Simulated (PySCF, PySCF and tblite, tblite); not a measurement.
# C₇H₁₅N: a path driven as pyramidal inversion, and NMR exchange

How fast is pyramidal inversion in C₇H₁₅N (`CC1(C)CCCCN1`), and when do the exchanging lines merge?

Programs: PySCF 2.14.0 with density-fitted response routines of our own, and tblite 0.8.0. All values are computed, except where a source is named. Atoms count from 0 throughout.

## Step 1: The molecule as given

23 atoms, charge 0, multiplicity 1; geometry from: force field or distance geometry start.

Bonds of the start (Å): C0–C1 1.53, C0–H10 1.10, C0–H8 1.10, C0–H9 1.10, C1–C2 1.53, C1–C3 1.55, C1–N7 1.49, C2–H11 1.10, C2–H12 1.08, C2–H13 1.10, C3–C4 1.52, C3–H14 1.11, C3–H15 1.10, C4–C5 1.52, C4–H16 1.09, C4–H17 1.10, C5–C6 1.53, C5–H18 1.11, C5–H19 1.10, C6–H20 1.09, C6–H21 1.10, C6–N7 1.46, N7–H22 1.03.

## Step 2: GFN2-xTB relaxation, start minimum

Job settings and geometry (Å):

```
{"job": {"xc": "GFN2-xTB", "basis": "xTB", "kind": "relax"}, "charge": 0, "multiplicity": 1}
C     -2.221800     0.302600     0.558500
C     -0.836700     0.162800    -0.080000
C     -0.992100     0.158700    -1.597500
C     -0.201800    -1.155800     0.415700
C      1.277100    -1.288500     0.072600
C      2.035200    -0.047200     0.512900
C      1.383600     1.231100    -0.009100
N     -0.023600     1.321400     0.375100
H     -2.876100    -0.531500     0.271800
H     -2.722600     1.232300     0.242700
H     -2.183500     0.317000     1.653000
H     -1.670700    -0.651400    -1.918400
H     -0.060100     0.029900    -2.123300
H     -1.439000     1.103600    -1.949300
H     -0.297600    -1.221200     1.519000
H     -0.748700    -2.021900     0.027100
H      1.704000    -2.174300     0.544900
H      1.392900    -1.427400    -1.016200
H      2.076000    -0.016100     1.618000
H      3.081800    -0.098700     0.170100
H      1.492500     1.306800    -1.088300
H      1.906000     2.099500     0.410300
H     -0.079700     1.395300     1.400300
```

The run is started by

```
$ OMP_NUM_THREADS=1 python ens_run.py task.json out
```

The driver reads the study from task.json and runs its stages one after another.

The program printed:

```text
step      E/eV     max force
  0    -695.90498    0.856
  1    -695.95176    0.402
  2    -695.96100    0.246
  3    -695.97296    0.231
  4    -695.97889    0.202
  5    -695.98276    0.149
  6    -695.98505    0.116
  7    -695.98705    0.103
  8    -695.98832    0.092
  9    -695.98909    0.058
 10    -695.98968    0.058
 11    -695.99035    0.066
 12    -695.99109    0.076
 13    -695.99174    0.053
 14    -695.99224    0.048
 15    -695.99269    0.045
 16    -695.99310    0.046
 17    -695.99342    0.037
 18    -695.99366    0.037
 19    -695.99388    0.034
 20    -695.99411    0.036
 21    -695.99432    0.030
 22    -695.99449    0.026
 23    -695.99464    0.026
 24    -695.99479    0.032
 25    -695.99497    0.032
 26    -695.99514    0.029
 27    -695.99530    0.028
 28    -695.99545    0.033
 29    -695.99557    0.028
 30    -695.99565    0.022
 31    -695.99573    0.024
 32    -695.99580    0.025
 33    -695.99589    0.025
 34    -695.99596    0.020
 35    -695.99602    0.018
 36    -695.99605    0.015
 37    -695.99609    0.016
 38    -695.99612    0.011
 39    -695.99614    0.015
 40    -695.99617    0.013
 41    -695.99621    0.018
 42    -695.99624    0.017
 43    -695.99627    0.011
 44    -695.99629    0.011
 45    -695.99632    0.013
 46    -695.99635    0.016
 47    -695.99640    0.016
 48    -695.99644    0.013
 49    -695.99646    0.009
 50    -695.99648    0.009
 51    -695.99649    0.006
 52    -695.99650    0.006
 53    -695.99650    0.005
 54    -695.99651    0.007
 55    -695.99652    0.008
 56    -695.99653    0.007
 57    -695.99654    0.006
 58    -695.99655    0.007
 59    -695.99656    0.007
 60    -695.99657    0.007
 61    -695.99658    0.006
 62    -695.99658    0.005
 63    -695.99659    0.006
 64    -695.99659    0.004
 65    -695.99660    0.004
 66    -695.99660    0.003
```

The energy fell by 0.092 eV, and the atoms moved 0.06 Å (root mean square).

## Step 3: Relaxed scan, inversion

Job settings and geometry (Å):

```
{"job": {"xc": "GFN2-xTB", "basis": "xTB", "coordinate": [["t", [22, 6, 1, 7], 0.3333333333333333], ["t", [6, 1, 22, 7], 0.3333333333333333], ["t", [1, 22, 6, 7], 0.3333333333333333]], "kind": "drive"}, "charge": 0, "multiplicity": 1}
C     -2.212079     0.302847     0.573855
C     -0.830219     0.146109    -0.068524
C     -1.003186     0.149785    -1.590817
C     -0.191700    -1.173775     0.415844
C      1.287961    -1.276275     0.048262
C      2.039088    -0.046199     0.550450
C      1.372560     1.216857    -0.005604
N     -0.036292     1.309645     0.325465
H     -2.865118    -0.513549     0.276118
H     -2.657444     1.243512     0.260998
H     -2.135896     0.302805     1.659914
H     -1.723995    -0.608888    -1.885009
H     -0.068009    -0.051272    -2.103430
H     -1.365671     1.123834    -1.907899
H     -0.284395    -1.224959     1.504908
H     -0.740624    -2.018527    -0.004287
H      1.711883    -2.182928     0.487307
H      1.400273    -1.352052    -1.035014
H      2.007434    -0.020455     1.643609
H      3.085484    -0.084083     0.242742
H      1.469236     1.233633    -1.094150
H      1.865289     2.110818     0.386421
H     -0.129332     1.440101     1.328920
```

The program printed:

```text
point  coordinate     E/eV
  0     26.500     -695.95534
  1     18.300     -695.86632
  2      9.200     -695.78831
  3     -0.200     -695.76767
  4     -9.300     -695.80721
  5    -18.100     -695.88445
  6    -26.100     -695.95517
  7    -33.300     -695.97415
```

The highest point is number 3, 4.3 kcal/mol above the first.

## Step 4: Nudged elastic band, leg 1

The job, as its differences from that of step 3:

```diff
@@ -1,2 +1,2 @@
-{"job": {"xc": "GFN2-xTB", "basis": "xTB", "coordinate": [["t", [22, 6, 1, 7], 0.3333333333333333], ["t", [6, 1, 22, 7], 0.3333333333333333], ["t", [1, 22, 6, 7], 0.3333333333333333]], "kind": "drive"}, "charge": 0, "multiplicity": 1}
+{"job": {"xc": "GFN2-xTB", "basis": "xTB", "kind": "neb"}, "charge": 0, "multiplicity": 1}
 C     -2.212079     0.302847     0.573855
```

The program printed:

```text
image   E - E0 / eV
  0       0.0000
  1       0.0234
  2       0.1013
  3       0.2333
  4       0.0957
  5       0.0349
  6       0.0196
```

The highest point is number 3, 5.4 kcal/mol above the first.

## Step 5: Saddle search, leg 1

Job settings and geometry (Å):

```
{"job": {"xc": "GFN2-xTB", "basis": "xTB", "kind": "saddle"}, "charge": 0, "multiplicity": 1}
C     -2.198158     0.278725     0.616673
C     -0.829208     0.125454    -0.048248
C     -1.023848     0.148035    -1.577662
C     -0.185990    -1.205930     0.397944
C      1.292694    -1.293339     0.020875
C      2.058925    -0.090841     0.565852
C      1.405680     1.199804     0.058509
N      0.013100     1.209555     0.383145
H     -2.845852    -0.551282     0.345983
H     -2.670412     1.204639     0.293736
H     -2.097341     0.300321     1.699535
H     -1.732326    -0.617861    -1.881695
H     -0.085350    -0.028717    -2.093880
H     -1.404727     1.119592    -1.883944
H     -0.271105    -1.276451     1.484929
H     -0.731945    -2.043385    -0.038924
H      1.713943    -2.218025     0.424197
H      1.400042    -1.329653    -1.064329
H      2.024962    -0.102848     1.656719
H      3.103934    -0.130962     0.251796
H      1.562117     1.269935    -1.032059
H      1.881468     2.070912     0.513697
H     -0.380604     1.962323     0.907151
```

The program printed:

```text
step      E/eV     max force
  0    -695.76327   0.0410
  1    -695.76744   0.0675
  2    -695.76759   0.0365
  3    -695.76770   0.0022
lowest wavenumbers (cm-1): -638.9 128.7 168.4 209.7 235.7 301.5
```

Point group C1; 1 imaginary mode, 639i cm⁻¹, carried by H22, N7. Steps downhill from it reached both ends.

## Step 6: Shieldings, start: CAM-B3LYP/pcSseg-1 in benzene

Job settings and geometry (Å):

```
{"job": {"kind": "nmr", "xc": "CAM-B3LYP", "basis": "pcSseg-1", "solvent": "benzene", "pop": false}, "charge": 0, "multiplicity": 1}
C     -2.212079     0.302847     0.573855
C     -0.830219     0.146109    -0.068524
C     -1.003186     0.149785    -1.590817
C     -0.191700    -1.173775     0.415844
C      1.287961    -1.276275     0.048262
C      2.039088    -0.046199     0.550450
C      1.372560     1.216857    -0.005604
N     -0.036292     1.309645     0.325465
H     -2.865118    -0.513549     0.276118
H     -2.657444     1.243512     0.260998
H     -2.135896     0.302805     1.659914
H     -1.723995    -0.608888    -1.885009
H     -0.068009    -0.051272    -2.103430
H     -1.365671     1.123834    -1.907899
H     -0.284395    -1.224959     1.504908
H     -0.740624    -2.018527    -0.004287
H      1.711883    -2.182928     0.487307
H      1.400273    -1.352052    -1.035014
H      2.007434    -0.020455     1.643609
H      3.085484    -0.084083     0.242742
H      1.469236     1.233633    -1.094150
H      1.865289     2.110818     0.386421
H     -0.129332     1.440101     1.328920
```

The program printed:

```text
coarse grid: 17968 points
cycle   1  E = -330.1896825112  dE =  1.146e+00  |g| = 4.207e-01  |ddm| = 4.069e+00
cycle   2  E = -330.2087013597  dE = -1.902e-02  |g| = 3.498e-01  |ddm| = 6.639e-01
cycle   3  E = -330.2358289237  dE = -2.713e-02  |g| = 4.850e-02  |ddm| = 3.129e-01
cycle   4  E = -330.2362215035  dE = -3.926e-04  |g| = 2.320e-02  |ddm| = 5.248e-02
cycle   5  E = -330.2363317286  dE = -1.102e-04  |g| = 4.950e-03  |ddm| = 2.268e-02
cycle   6  E = -330.2363369966  dE = -5.268e-06  |g| = 6.660e-04  |ddm| = 4.892e-03
final grid: 170032 points
cycle   7  E = -330.3053806094  dE = -5.606e-05  |g| = 5.567e-03  |ddm| = 3.023e-02
cycle   8  E = -330.3053819721  dE = -1.363e-06  |g| = 5.180e-03  |ddm| = 1.028e-02
cycle   9  E = -330.3053885709  dE = -6.599e-06  |g| = 3.416e-04  |ddm| = 4.633e-03
cycle  10  E = -330.3053885925  dE = -2.154e-08  |g| = 1.856e-04  |ddm| = 5.860e-04
cycle  11  E = -330.3053886003  dE = -7.824e-09  |g| = 3.352e-05  |ddm| = 1.755e-04
cycle  12  E = -330.3053886006  dE = -2.690e-10  |g| = 7.827e-06  |ddm| = 4.573e-05
converged SCF energy = -330.3053886006

GIAO shielding tensors (ppm)
atom      isotropic    diamagn.    paramagn.     s11        s22        s33       span
  0 C      148.800     245.731     -96.931    126.090    133.178    187.133     61.043
  1 C      134.272     241.849    -107.577    123.505    129.959    149.354     25.849
  2 C      159.815     246.819     -87.004    131.867    160.610    186.968     55.101
  3 C      143.458     248.172    -104.714    125.776    144.922    159.676     33.901
  4 C      160.137     246.166     -86.029    153.998    160.693    165.720     11.722
  5 C      152.511     248.247     -95.736    139.659    153.435    164.439     24.780
  6 C      139.102     243.522    -104.419    121.365    139.573    156.370     35.005
  7 N      191.217     321.816    -130.599    157.971    182.818    232.861     74.890
  8 H       30.686      30.500       0.186     27.093     28.123     36.842      9.749
  9 H       30.485      30.265       0.220     26.891     28.078     36.486      9.595
 10 H       31.015      31.241      -0.226     27.213     29.008     36.825      9.611
 11 H       31.108      31.285      -0.177     27.365     28.487     37.473     10.108
 12 H       29.816      31.916      -2.100     25.280     29.912     34.255      8.975
 13 H       30.910      30.916      -0.007     27.533     28.018     37.178      9.644
 14 H       30.753      33.287      -2.534     26.302     30.627     35.329      9.027
 15 H       30.314      32.602      -2.288     26.491     29.132     35.318      8.828
 16 H       30.080      29.706       0.375     24.946     27.710     37.585     12.639
 17 H       30.026      31.582      -1.556     26.387     28.827     34.863      8.476
 18 H       30.716      31.199      -0.483     27.360     28.304     36.483      9.123
 19 H       30.309      29.342       0.966     26.308     27.557     37.061     10.753
 20 H       28.893      30.965      -2.072     24.607     28.285     33.788      9.181
 21 H       28.866      29.204      -0.337     23.119     27.751     35.729     12.611
 22 H       31.534      35.589      -4.055     23.822     31.507     39.271     15.450
```

Run time: 48 s. Hardware: 1 thread of Arm Neoverse V1, shared host; peak memory 1.2 GiB.

Key values: HOMO -7.51 eV, LUMO 2.29 eV; dipole 1.23 D.

(Part 1 of 2 ends here.)
